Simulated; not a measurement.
# NiGeO3: a trial structure relaxed, part 2 of 2

Where does this trial cell of NiGeO3 go when cell and atoms are let free?

DFT PBE, scalar-relativistic, plane waves, PAW.

### Step 4. Full relaxation

The end of the coarse run is made exact in the group found at a tolerance of 0.06 Å and reduced to its primitive cell.

Contents of input.yaml:

```yaml
crystal:
  lattice:
    - [3.6391539941, 0.0, 0.0]
    - [0.0, 3.6391539941, 0.0]
    - [0.0, 0.0, 5.0487120383]
  atoms:
    - { symbol: Ni, position: [0.5, 0.5, 0.0], spin: 0.71 }
    - { symbol: Ge, position: [0.0, 0.0, 0.0] }
    - { symbol: O, position: [0.0, 0.0, 0.3727328103] }
    - { symbol: O, position: [0.0, 0.0, 0.6272671897] }
    - { symbol: O, position: [0.5, 0.5, 0.5], spin: 1.48 }
basis:
  ecutwfc: 420
kpoints:
  mp_grid: { grid: [10, 10, 8] }
hamiltonian:
  xc: pbe
scf:
  occupations: { method: gaussian, width: 0.1 }
output:
  forces: true
  stress: true
  eigenvalues: true
  populations: true
  write_density: true
  write_potential: true
  elf: true
  volumetric_format: npy
magnetization:
  spin_polarized: true
relax:
  adjacent_minimum: "off"
  f_tol: 0.01
  max_steps: 80
  cell: { stress_tol: 0.05 }
```

On the command line:

```sh
$ dft run input.yaml --threads 1 --pin off --max-ram 2560MiB --backend cpu --events-out ev --progress --plain --runs-dir out
```

Output:

```text
Warning: RAYON_NUM_THREADS=1 ignored (pool sized by the plan → 1); use --threads N
Engine: dft, x86_64-unknown-linux-gnu
Pseudopotentials: kind: paw
Pseudopotential: Ni, paw, valence charge 18, recommended cutoff 420 eV (normal), Ni.paw
Pseudopotential: Ge, paw, valence charge 14, recommended cutoff 420 eV (normal), Ge.paw
Pseudopotential: O, paw, valence charge 6, recommended cutoff 420 eV (normal), O.paw
Functional definition: PBE
  parameter kappa = 0.804
  parameter beta = 0.06672455060314922
  exchange = pbe_x(kappa = kappa, mu = beta*pi^2/3)
  correlation = pbe_c(beta = beta)
Crystal: 5 atoms, lattice volume = 66.862 Å³
Basis set: ecut = 420 eV, 1289 PW (Γ), exchange–correlation on 50×50×72 points (8 copies of the dense FFT grid, shifted against one another)
Bands: 32, of which v1, the nominal top of the filled ones, is band 25 counted from 1 (24 counted from 0)
Symmetry: 16 space group operations
Space group: P4/mmm (ITA 123), of the structure as read, at distance tolerance 4.1e-5 Å
Magnetic group: BNS 123.339 (UNI 999), of the structure as read, at distance tolerance 4.1e-5 Å
k-points: 105 of 800
Non-local potential: Ni, projectors of the file, l = 0: 3, l = 1: 2, l = 2: 3, l = 3: 1
Non-local potential: Ge, projectors of the file, l = 0: 2, l = 1: 2, l = 2: 3, l = 3: 1
Non-local potential: O, projectors of the file, l = 0: 2, l = 1: 2, l = 2: 1
PAW form: soft (Blöchl's): semilocal exchange-correlation on the pseudo side does not see the compensation charge
PAW one-centre angular grid: Ni, 590 points (default); XC on 64 Gauss nodes
PAW one-centre angular grid: Ge, 590 points (default); XC on 64 Gauss nodes
PAW one-centre angular grid: O, 110 points (default); XC on 64 Gauss nodes
Initial density: superposition of atomic densities (chi_scale 0.1, normalization cell, long waves kept (reshape's long-wave potential 0.73 eV rms))
Starting moments: Σ|m| = 2.19 μB on 2 of 5 sites
Initial wavefunctions: pseudopotential atomic-orbital guess
Functional: x = pbe(κ = 0.804, μ = 0.2195149727645171), c = pbe(β = 0.06672455060314922)
SCF iter   1: F=—  HF=-11839.811220 eV  |F-HF|=—  |Δ(HF+E_count)|=         —  Δρ=2.27e-1 (↑1.55e-1 ↓2.27e-1)  dr2=1.46e2  dr2_m=1.30e0  M=2.093 μB ∫|m|=2.150 μB  β_m=0.30  ethr=3.10e-3  ⟨swp⟩=6.1  Hψ=27878  notcnv=0
Mixer restart at iter 1: flushing history
preconditioner: auto → Kerker (q_TF=auto, 2.599 Å⁻¹)  [metal: Δε(μ)=0.018 eV  Ē_g=15.848 eV  σ=0.100 eV  W_gap=0.10  n_scr=20 (ndim 8)  ℏωp=29.4 eV  f_vac=0.017  D(μ)=1.84/eV (n_scr^D=14)]
spin=Collinear: Kerker preconditioning applied to the charge; magnetization (m = ρ↑ − ρ↓) channel mixes plain (no charge-response kernel on spin).
SCF iter   2: F=—  HF=-11830.106813 eV  |F-HF|=—  |Δ(HF+E_count)|=    9.70e0  Δρ=7.57e-2 (↑4.53e-2 ↓7.57e-2)  dr2=2.35e1  dr2_m=5.41e-1  M=2.819 μB ∫|m|=2.856 μB  β_m=0.34  ethr=3.10e-3  ⟨swp⟩=4.0  Hψ=18605  notcnv=0  defer=405
SCF iter   3: F=—  HF=-11827.736501 eV  |F-HF|=—  |Δ(HF+E_count)|=    2.37e0  Δρ=5.29e-2 (↑3.78e-2 ↓5.29e-2)  dr2=1.18e1  dr2_m=2.97e-1  M=2.728 μB ∫|m|=2.810 μB  β_m=0.47  ethr=3.10e-3  ⟨swp⟩=3.5  Hψ=13222  notcnv=0  defer=323
SCF iter   4: F=—  HF=-11824.868449 eV  |F-HF|=—  |Δ(HF+E_count)|=    2.87e0  Δρ=3.94e-2 (↑2.97e-2 ↓3.94e-2)  dr2=2.46e0  dr2_m=7.62e-2  M=2.488 μB ∫|m|=2.606 μB  β_m=0.46  ethr=3.10e-3  ⟨swp⟩=3.2  Hψ=13906  notcnv=0  defer=337
SCF iter   5: F=—  HF=-11824.983854 eV  |F-HF|=—  |Δ(HF+E_count)|=   1.15e-1  Δρ=2.85e-2 (↑1.30e-2 ↓2.85e-2)  dr2=8.15e-1  dr2_m=1.03e-1  M=2.417 μB ∫|m|=2.536 μB  β_m=0.73  ethr=3.10e-3  ⟨swp⟩=2.4  Hψ=11030  notcnv=0  defer=315
SCF iter   6: F=—  HF=-11825.632743 eV  |F-HF|=—  |Δ(HF+E_count)|=   6.49e-1  Δρ=1.96e-2 (↑7.05e-3 ↓1.96e-2)  dr2=2.57e-1  dr2_m=6.29e-2  M=2.374 μB ∫|m|=2.485 μB  β_m=0.87  ethr=1.63e-3  ⟨swp⟩=2.4  Hψ=11729  notcnv=0  defer=308
SCF iter   7: F=—  HF=-11825.679201 eV  |F-HF|=—  |Δ(HF+E_count)|=         —  Δρ=7.52e-3 (↑7.52e-3 ↓3.97e-3)  dr2=5.57e-2  dr2_m=8.81e-3  M=2.456 μB ∫|m|=2.598 μB  β_m=0.87  ethr=5.14e-4  ⟨swp⟩=2.6  Hψ=12246  notcnv=0  defer=305
Mixer restart at iter 7: flushing history
SCF iter   8: F=—  HF=-11825.692456 eV  |F-HF|=—  |Δ(HF+E_count)|=   1.33e-2  Δρ=8.57e-3 (↑3.86e-3 ↓8.57e-3)  dr2=5.31e-2  dr2_m=4.08e-3  M=2.464 μB ∫|m|=2.616 μB  β_m=0.71  ethr=1.11e-4  ⟨swp⟩=2.1  Hψ=14017  notcnv=0  defer=303
SCF iter   9: F=—  HF=-11825.686584 eV  |F-HF|=—  |Δ(HF+E_count)|=   5.87e-3  Δρ=4.68e-3 (↑4.13e-3 ↓4.68e-3)  dr2=3.81e-2  dr2_m=6.31e-4  M=2.459 μB ∫|m|=2.612 μB  β_m=0.58  ethr=1.06e-4  ⟨swp⟩=2.0  Hψ=13689  notcnv=0  defer=301
SCF iter  10: F=—  HF=-11825.684372 eV  |F-HF|=—  |Δ(HF+E_count)|=   2.21e-3  Δρ=1.61e-3 (↑1.61e-3 ↓1.31e-3)  dr2=4.72e-3  dr2_m=2.43e-4  M=2.459 μB ∫|m|=2.614 μB  β_m=0.70  ethr=7.61e-5  ⟨swp⟩=1.8  Hψ=8582  notcnv=0  defer=301
SCF iter  11: F=—  HF=-11825.684341 eV  |F-HF|=—  |Δ(HF+E_count)|=   3.03e-5  Δρ=1.03e-3 (↑5.92e-4 ↓1.03e-3)  dr2=4.63e-4  dr2_m=3.44e-4  M=2.460 μB ∫|m|=2.615 μB  β_m=0.82  ethr=9.44e-6  ⟨swp⟩=2.0  Hψ=10838  notcnv=0  defer=301
SCF iter  12: F=—  HF=-11825.684525 eV  |F-HF|=—  |Δ(HF+E_count)|=   1.83e-4  Δρ=1.37e-3 (↑2.84e-4 ↓1.37e-3)  dr2=1.26e-3  dr2_m=2.14e-4  M=2.460 μB ∫|m|=2.614 μB  β_m=0.82  ethr=9.25e-7  ⟨swp⟩=2.0  Hψ=11129  notcnv=0  defer=301
SCF iter  13: F=—  HF=-11825.684476 eV  |F-HF|=—  |Δ(HF+E_count)|=   4.83e-5  Δρ=5.67e-4 (↑2.13e-4 ↓5.67e-4)  dr2=2.60e-4  dr2_m=3.10e-5  M=2.460 μB ∫|m|=2.615 μB  β_m=0.78  ethr=9.25e-7  ⟨swp⟩=2.6  Hψ=10951  notcnv=0  defer=301
SCF iter  14: F=—  HF=-11825.684441 eV  |F-HF|=—  |Δ(HF+E_count)|=   3.52e-5  Δρ=7.25e-5 (↑3.68e-5 ↓7.25e-5)  dr2=5.38e-6  dr2_m=6.40e-7  M=2.460 μB ∫|m|=2.615 μB  β_m=0.89  ethr=5.20e-7  ⟨swp⟩=2.1  Hψ=8477  notcnv=0  defer=301
SCF iter  15: F=—  HF=-11825.684352 eV  |F-HF|=—  |Δ(HF+E_count)|=   8.90e-5  Δρ=4.79e-5 (↑2.38e-5 ↓4.79e-5)  dr2=2.71e-6  dr2_m=1.54e-7  M=2.460 μB ∫|m|=2.615 μB  β_m=0.85  ethr=1.08e-8  ⟨swp⟩=2.0  Hψ=10775  notcnv=0  defer=301
SCF iter  16: F=—  HF=-11825.684353 eV  |F-HF|=—  |Δ(HF+E_count)|=   6.64e-7  Δρ=3.92e-5 (↑1.70e-5 ↓3.92e-5)  dr2=1.87e-6  dr2_m=9.01e-8  M=2.460 μB ∫|m|=2.615 μB  β_m=0.93  ethr=5.42e-9  ⟨swp⟩=1.7  Hψ=7035  notcnv=0  defer=301
SCF iter  17: F=—  HF=-11825.684353 eV  |F-HF|=—  |Δ(HF+E_count)|=   9.32e-8  Δρ=2.12e-5 (↑4.71e-6 ↓2.12e-5)  dr2=3.45e-7  dr2_m=5.38e-8  M=2.460 μB ∫|m|=2.615 μB  β_m=0.96  ethr=3.74e-9  ⟨swp⟩=2.0  Hψ=8148  notcnv=0  defer=301
SCF iter  18: F=—  HF=-11825.684353 eV  |F-HF|=—  |Δ(HF+E_count)|=   4.57e-8  Δρ=1.07e-5 (↑2.82e-6 ↓1.07e-5)  dr2=8.40e-8  dr2_m=1.20e-8  M=2.460 μB ∫|m|=2.615 μB  β_m=0.98  ethr=6.91e-10  ⟨swp⟩=1.9  Hψ=8344  notcnv=0  defer=301
SCF iter  19: F=—  HF=-11825.684353 eV  |F-HF|=—  |Δ(HF+E_count)|=   2.00e-9  Δρ=1.17e-6 (↑6.74e-7 ↓1.17e-6)  dr2=1.34e-9  dr2_m=3.06e-10  M=2.460 μB ∫|m|=2.615 μB  β_m=0.99  ethr=1.68e-10  ⟨swp⟩=2.0  Hψ=7967  notcnv=0  defer=301
SCF iter  20: F=-11825.684353 eV  HF=-11825.684353 eV  |F-HF|=5.62e-9  |Δ(HF+E_count)|=  4.95e-10  Δρ=2.58e-6 (↑5.09e-7 ↓2.58e-6)  dr2=6.06e-9  dr2_m=7.25e-10  M=2.460 μB ∫|m|=2.615 μB  ethr=2.67e-12  ⟨swp⟩=10.7  Hψ=43326  notcnv=0
the search or the solves at the SCF's close seem to have found levels that the self-consistency loop had missed (the run counts 1). By its estimate they hold under 1e-12 electrons; where the run keeps them, the occupations were computed again with them
SCF 1 converged in 20 iterations: F = -11825.684353 eV  dr2 = 6.06e-9
relax step   1: F+E_penalty+E_count = -11825.68435299 eV  Δ(F+E_penalty+E_count) = +0.000e0 eV  max|allowed force component| = 1.331e-2 eV/Å  Δτ_max = 0.0000 Å  P = +0.180 GPa  Ω = 66.862 Å³  (20 SCF iters, dr2 threshold 1.00e-7 eV, accepted)
[... from here on, the SCF cycles and remarks between the steps are left out ...]
relax step   2: F+E_penalty+E_count = -11825.68408023 eV  Δ(F+E_penalty+E_count) = +2.728e-4 eV  max|allowed force component| = 1.500e-2 eV/Å  Δτ_max = 0.0002 Å  P = +0.077 GPa  Ω = 66.955 Å³  energy of the carried Pulay correction = -3.447e-4 eV  (8 SCF iters, dr2 threshold 2.97e-7 eV, accepted)
relax step   3: F+E_penalty+E_count = -11825.68390008 eV  Δ(F+E_penalty+E_count) = +1.801e-4 eV  max|allowed force component| = 1.286e-2 eV/Å  Δτ_max = 0.0003 Å  P = -0.006 GPa  Ω = 67.012 Å³  energy of the carried Pulay correction = -5.584e-4 eV  (8 SCF iters, dr2 threshold 8.53e-8 eV, accepted)
relax step   4: F+E_penalty+E_count = -11825.68389687 eV  Δ(F+E_penalty+E_count) = +3.216e-6 eV  max|allowed force component| = 3.298e-2 eV/Å  Δτ_max = 0.0009 Å  P = +0.029 GPa  Ω = 67.009 Å³  energy of the carried Pulay correction = -5.484e-4 eV  (11 SCF iters, dr2 threshold 1.03e-8 eV, rejected (line search))
relax step   5: F+E_penalty+E_count = -11825.68391054 eV  Δ(F+E_penalty+E_count) = -1.046e-5 eV  max|allowed force component| = 2.579e-3 eV/Å  Δτ_max = 0.0003 Å  P = -0.004 GPa  Ω = 67.011 Å³  energy of the carried Pulay correction = -5.548e-4 eV  (14 SCF iters, accepted)
relax step   6: F+E_penalty+E_count = -11825.68439434 eV  Δ(F+E_penalty+E_count) = -4.838e-4 eV  max|allowed force component| = 2.689e-3 eV/Å  Δτ_max = 0.0000 Å  P = +0.009 GPa  Ω = 67.011 Å³  stress off target by 6.98e-2 GPa  SCF on the basis re-selected at this cell (its energy is not comparable with the rows above)  (12 SCF iters)
relax step   7: F+E_penalty+E_count = -11825.68410294 eV  Δ(F+E_penalty+E_count) = +2.914e-4 eV  max|allowed force component| = 3.261e-4 eV/Å  Δτ_max = 0.0004 Å  P = +0.004 GPa  Ω = 67.076 Å³  energy of the carried Pulay correction = -3.171e-4 eV  (10 SCF iters, dr2 threshold 1.22e-8 eV, accepted)
relax step   8: F+E_penalty+E_count = -11825.68440329 eV  Δ(F+E_penalty+E_count) = -3.003e-4 eV  max|allowed force component| = 3.569e-4 eV/Å  Δτ_max = 0.0000 Å  P = +0.009 GPa  Ω = 67.076 Å³  stress off target by 1.38e-2 GPa  SCF on the basis re-selected at this cell (its energy is not comparable with the rows above)  (10 SCF iters)
basis re-selected at this cell: Δ(F+E_penalty+E_count) = -3.003e-4 eV, ΔP = +0.005 GPa vs the last step (what re-selecting the basis moved, of the pressure what is left beyond the Pulay correction that the steps carried, after the strain that the cell walked since its last selection, with what the two solves' SCF thresholds leave and, on support functions, any second-order correction that the steps lacked; it is no measure of the basis error at this ecutwfc). This SCF's stress stands 1.38e-2 GPa from its target on what of the cell is left free (relax.cell.stress_tol is 5.00e-2 GPa) and its largest allowed force component is 3.57e-4 eV/Å (relax.f_tol is 1.00e-2 eV/Å): within both
SCF converged after 10 iterations
Magnetization: 2.4611 μB (26.2306 up, 23.7694 down)
Absolute magnetization: 2.6177 μB (∫|ρ↑−ρ↓|, with the PAW one-centre terms)
Spin contamination: 0.0268 ħ² per cell (⟨S²⟩ above its minimum at these occupations)
Per-site moments (μB) at R_I (Å): [(0.6838076238453811, 1.0417332663551035), (-0.0060183146698369145, 0.7767315491658288), (0.14310919409707304, 0.5300034343785496), (0.14310919409707318, 0.5300034343785496), (1.341664361870393, 1.0417332663551035)]
Free energy (F): -11825.684403 eV
Harris-Foulkes:  -11825.684403 eV  (|F-HF|=3.27e-11)
Internal energy: -11825.658472 eV  (E = F + TS)
E sigma→0 (E₀):  -11825.671438 eV
Entropy (-TS):   -0.025931 eV (-5.186 meV/atom)
Fermi energy:    6.745064 eV
--- Per-component energies (eV) ---
  E_band       = -691.133895
  E_kinetic    = 905.307299
  E_local      = -8232.111553  (includes V_loc(G=0)·N_el)
  E_nonlocal   = 1211.046019
  E_hartree    = 3412.411060
  E_xc         = -372.092404
  E_vxc        = -443.367907  (∫ρ·V_xc dr)
  E_paw        = -4129.673698  (= ΣΔE_a)
  E_vpaw       = -956.838013  (= ΣTr[D̂ρ^β])
  E_aug_tail   = 0.007734  (compensation charges beyond the density's cutoff)
  E_ewald      = -4620.552930
  E_smearing   = -0.025931  (= −TS)
  E_closure    = -0.000000  (closes the sum)
  Σ components = -11825.684403   (vs F -11825.684403, Δ=0.00e0)
--- Forces (eV/Å), atoms counted from 1 ---
  atom   1  Ni    -0.00000000     0.00000000     0.00000000
  atom   2  Ge     0.00000000     0.00000000     0.00000000
  atom   3  O     -0.00000000     0.00000000    -0.00035695
  atom   4  O     -0.00000000     0.00000000     0.00035695
  atom   5  O      0.00000000     0.00000000     0.00000000
  max |Σ_I F_I| component: 1.73e-18 eV/Å
--- Stress (GPa, compression-positive) ---
        0.013796       0.000000       0.000000
        0.000000       0.013796       0.000000
        0.000000       0.000000      -0.001442
  P = ⅓ Tr σ = 0.0087 GPa (0.087 kbar)
--- Band table (eV; the first three rows and the last of 210) ---
  k-point 0 ↑: bands = ["-96.3409", "-56.9125", "-56.6729", "-56.6729", "-18.5820", "-17.7891", "-17.7891", "-17.7008", "-17.6912", "-17.4900", "-10.7206", "-9.3951", "-4.9421", "0.2939", "0.2939", "2.0940", "3.7619", "4.6440", "4.6440", "4.8474", "5.1318", "5.2216", "5.2216", "5.4090", "6.1586", "6.1586", "8.9879", "8.9879", "9.6102", "12.0750", "14.5422", "14.8150"]
[... 3 lines left out ...]
--- Relaxed structure (6 steps of the walk, 5 accepted, 2 SCFs on fresh bases) ---
  F+E_penalty+E_count = -11825.68440329 eV   max|allowed force component| = 3.569e-4 eV/Å   (the final SCF, on the basis selected at the relaxed cell)
  cell:  # Å, volume = 67.0761 Å³
    - [3.6442029709670254, -4.317050264199341e-35, 0.0]
    - [-4.317050264199341e-35, 3.6442029709670254, 0.0]
    - [0.0, 0.0, 5.050827958085351]
  atoms:
    - { symbol: Ni, position: [0.5, 0.5, 0.0] }
    - { symbol: Ge, position: [-8.559846697142717e-38, -1.8977018621023955e-39, 0.0] }
    - { symbol: O, position: [-5.49122240948778e-38, -4.8451962436656894e-40, 0.3728073079030666] }
    - { symbol: O, position: [-5.49122240948778e-38, -2.826364475471652e-40, 0.6271926920969334] }
    - { symbol: O, position: [0.5, 0.5, 0.5] }
--- Löwdin populations: 5 sites ---
  site symbol       q [e]    m [muB]
     0     Ni     17.3110     0.6606
     1     Ge     13.7620    -0.0634
     2      O      6.1516     0.2273
     3      O      6.1516     0.2273
     4      O      6.3886     1.4308
  spilling = 0.004702 (of n_electrons = 50.000000)
```

Run time: 4.6 min. Hardware: 1 thread of Intel Xeon Platinum 8375C at 2.90GHz (Ice Lake), shared host; peak memory 0.67 GiB.

The steps of the relaxation:

```csv
step,energy from step 1 (eV/cell),largest force component (eV/Å),pressure (GPa),volume (Å³)
1,0.0000,0.0133,0.18,66.86
2,0.0003,0.0150,0.08,66.95
3,0.0005,0.0129,-0.01,67.01
4,0.0005,0.0330,0.03,67.01
5,0.0004,0.0026,0.00,67.01
6,0.0000,0.0027,0.01,67.01
7,0.0003,0.0003,0.00,67.08
8,0.0000,0.0004,0.01,67.08
```

Step 1 is the start. Steps 6, 8 each repeat the geometry before them on a plane-wave basis chosen anew, so the energy can jump there without any move. Step 4 was tried and not accepted.

|  | before | after | change |
| --- | --- | --- | --- |
| a (Å) | 3.639 | 3.644 | +0.1 % |
| b (Å) | 3.639 | 3.644 | +0.1 % |
| c (Å) | 5.049 | 5.051 | 0.0 % |
| volume (Å³/atom) | 13.37 | 13.42 | +0.3 % |
| shortest distance (Å) | 1.285 | 1.285 | 0.0 % |
| space group (0.01 Å) | P4/mmm | P4/mmm | same |

The run keeps the 16 symmetry operations of the start, so it could not have lowered the symmetry.

Site by site:

```
atom  moment in the atom's sphere (μB)  Löwdin electrons
 Ni1                              0.68             17.31
 Ge2                             -0.01             13.76
  O3                              0.14              6.15
  O4                              0.14              6.15
  O5                              1.34              6.39
```

The Löwdin counts miss 0.23 of the 50 electrons, which the atomic orbitals do not span, so they are no charges.

Density in a lattice plane of the grid's cell (edges 3.64 and 5.05 Å, at 1.000 of the third edge), which holds Ge and O.

Ten even steps from '0' (0.02 e/Å³) to '9' (56.66 e/Å³):
```
531000000000000013
100000000000000000
000000000000000000
000000000000000000
000000000000000000
000000000000000000
110000000000000001
110000000000000001
000000000000000000
000000000000000000
000000000000000000
110000000000000001
110000000000000001
000000000000000000
000000000000000000
000000000000000000
000000000000000000
100000000000000000
531000000000000013
961000000000000016
```
Columns run along the first of these edges and rows up along the second, over one cell in 18 and 20 even steps from the bottom left corner. Atoms in the plane (fractional): Ge at (1.00, 0.00), O at (1.00, 0.37), O at (1.00, 0.63).

ELF in the same plane.

Values, 12 rows by 8 columns:
```
0.06 0.22 0.42 0.41 0.23 0.41 0.42 0.22
0.23 0.22 0.23 0.16 0.10 0.16 0.23 0.22
0.66 0.64 0.33 0.06 0.02 0.06 0.33 0.64
0.49 0.84 0.68 0.07 0.01 0.07 0.68 0.84
0.33 0.74 0.51 0.04 0.01 0.04 0.51 0.74
0.75 0.49 0.14 0.02 0.01 0.02 0.14 0.49
0.33 0.74 0.51 0.04 0.01 0.04 0.51 0.74
0.49 0.84 0.68 0.07 0.01 0.07 0.68 0.84
0.66 0.64 0.33 0.06 0.02 0.06 0.33 0.64
0.23 0.22 0.23 0.16 0.10 0.16 0.23 0.22
0.06 0.22 0.42 0.41 0.23 0.41 0.42 0.22
0.38 0.11 0.46 0.50 0.29 0.50 0.46 0.11
```
Columns run along the first of these edges and rows up along the second, over one cell in 8 and 12 even steps from the bottom left corner. Atoms in the plane (fractional): Ge at (1.00, 0.00), O at (1.00, 0.37), O at (1.00, 0.63).

Both are smooth fields of the valence electrons: close to the nuclei they are not physical.

Spin density (up less down) in a lattice plane of the grid's cell (edges 3.64 and 5.05 Å, at 1.000 of the third edge), which holds Ge and O.

Ten even steps from '0' (-0.01 e/Å³) to '9' (0.32 e/Å³):
```
000000000000000000
000000000000000000
000000000000000000
000000000000000000
000000000000000000
023110000000001132
798310000000001389
687310000000001378
122100000000000122
000000000000000000
122100000000000122
687310000000001378
798310000000001389
023110000000001132
000000000000000000
000000000000000000
000000000000000000
000000000000000000
000000000000000000
000000000000000000
```
Columns run along the first of these edges and rows up along the second, over one cell in 18 and 20 even steps from the bottom left corner. Atoms in the plane (fractional): Ge at (1.00, 0.00), O at (1.00, 0.37), O at (1.00, 0.63).

The highest ELF values outside the cores: 0.88 beside O, off the lines to its neighbours, 0.6 Å from O; 0.85 in the shell around O, 0.6 Å from O; 0.75 on the O–O line, 0.6 Å from O.

### Step 5. Summary of results

This closing draws on all 2 parts. Changes of volume or cell count from the first structure of part 1.

| quantity | value |
| --- | --- |
| symmetry at the end (tolerance 0.05 Å) | space group P4/mmm (No. 123) |
| conventional cell | a = 3.644 Å, b = 3.644 Å, c = 5.051 Å, α = 90.00°, β = 90.00°, γ = 90.00° |
| volume | 13.42 Å³/atom |
| energy over the elements (uncorrected; H, N, O, F and Cl as molecules) | +0.79 eV/atom |
| gap on the mesh | none (metal) |
| total moment | 2.46 μB/cell |

The space group P4/mmm (No. 123) is kept, and the volume per atom grows by 6.8 % from the first guess. The formation energy is positive, so the separate elements lie lower. No finished test with a distortion of lower symmetry is shown, so the end may be a saddle point. Without a U such compounds often come out metallic though many are antiferromagnetic insulators. Other magnetic orders were not searched.
